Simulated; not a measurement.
# SbRu: a trial structure relaxed

Aim: relax SbRu from this start, AuCd (B19) type (Pmma, No. 51), and see where it ends.

Program: an electronic-structure code. Level of theory: DFT PBE, scalar-relativistic, plane waves, PAW. These are calculated values, not measurements.

### Step 1. Starting point

It takes space group Pmma (No. 51, orthorhombic). The conventional cell has a = 4.758 Å, b = 3.149 Å, c = 4.858 Å, α = 90.00°, β = 90.00°, γ = 90.00°. Sb (site symmetry mm2) has 8 Ru at 2.89 to 2.92 Å and 4 Sb at 2.99 to 3.15 Å as nearest neighbours. Around Ru (site symmetry mm2) lie 8 Sb at 2.89 to 2.92 Å and 4 Ru at 3.00 to 3.15 Å.

Structure file:

```cif
data_structure
_symmetry_space_group_name_H-M 'Pmma'
_symmetry_Int_Tables_number 51
_cell_length_a 4.7585
_cell_length_b 3.1490
_cell_length_c 4.8584
_cell_angle_alpha 90.000
_cell_angle_beta 90.000
_cell_angle_gamma 90.000
_cell_volume 72.80
loop_
_atom_site_label
_atom_site_type_symbol
_atom_site_symmetry_multiplicity
_atom_site_Wyckoff_symbol
_atom_site_fract_x
_atom_site_fract_y
_atom_site_fract_z
_atom_site_occupancy
Sb1 Sb 2 e 0.75000 0.00000 0.68700 1
Ru1 Ru 2 f 0.75000 0.50000 0.18800 1
```

### Step 2. Quick check of gap, pressure and forces

input.yaml reads:

```yaml
crystal:
  lattice:
    - [4.7584735844, 0.0, 0.0]
    - [0.0, 3.148989872, 0.0]
    - [0.0, 0.0, 4.8584415169]
  atoms:
    - { symbol: Sb, position: [0.75, 0.0, 0.687] }
    - { symbol: Sb, position: [0.25, 0.0, 0.313] }
    - { symbol: Ru, position: [0.75, 0.5, 0.188] }
    - { symbol: Ru, position: [0.25, 0.5, 0.812] }
basis:
  ecutwfc: 420
kpoints:
  mp_grid: { grid: [4, 6, 4] }
hamiltonian:
  xc: pbe
scf:
  occupations: { method: gaussian, width: 0.1 }
  lower_state_search: "off"
output:
  forces: true
  stress: true
  eigenvalues: true
```

On the command line:

```console
> dft run input.yaml --threads 1 --pin off --max-ram 2560MiB --backend cpu --events-out ev --progress --plain --runs-dir out
```

Standard output, shortened:

```text
Warning: RAYON_NUM_THREADS=1 ignored (pool sized by the plan → 1); use --threads N
[...]
Pseudopotentials: kind: paw
Pseudopotential: Sb, paw, valence charge 15, recommended cutoff 420 eV (normal), Sb.paw
Pseudopotential: Ru, paw, valence charge 16, recommended cutoff 420 eV (normal), Ru.paw
Functional definition: PBE
[...]
Crystal: 4 atoms, lattice volume = 72.801 Å³
Basis set: ecut = 420 eV, 1437 PW (Γ), exchange–correlation on 64×48×72 points (8 copies of the dense FFT grid, shifted against one another)
Bands: 38, of which v1, the nominal top of the filled ones, is band 31 counted from 1 (30 counted from 0)
Symmetry: 8 space group operations
Space group: Pmma (ITA 51), of the structure as read, at distance tolerance 4.2e-5 Å
[...]
SCF converged after 6 iterations
Free energy (F): -24725.010073 eV
[...]
E sigma→0 (E₀):  -24724.998370 eV
Entropy (-TS):   -0.023407 eV (-5.852 meV/atom)
Fermi energy:    17.743643 eV
[...]
--- Forces (eV/Å), atoms counted from 1 ---
  atom   1  Sb     0.00000000     0.00000000     1.78417998
  atom   2  Sb     0.00000000     0.00000000    -1.78417998
  atom   3  Ru     0.00000000     0.00000000     0.47978949
  atom   4  Ru     0.00000000     0.00000000    -0.47978949
[...]
--- Stress (GPa, compression-positive) ---
       -1.951458       0.000000       0.000000
        0.000000      -4.153663       0.000000
        0.000000       0.000000      -4.849475
  P = ⅓ Tr σ = -3.6515 GPa (-36.515 kbar)
--- Band table (eV; the first three rows and the last of 36) ---
[...]
```

Wall time 5 s (1 thread of Arm Neoverse V1, shared host); peak memory 0.37 GiB.

From the probe: pressure -3.7 GPa, largest force 1.78 eV/Å, gap on this mesh none (metal). With stress or forces this large, a rough relaxation on a coarse mesh goes ahead of the careful one.

(Continued in part 2 of 3.)
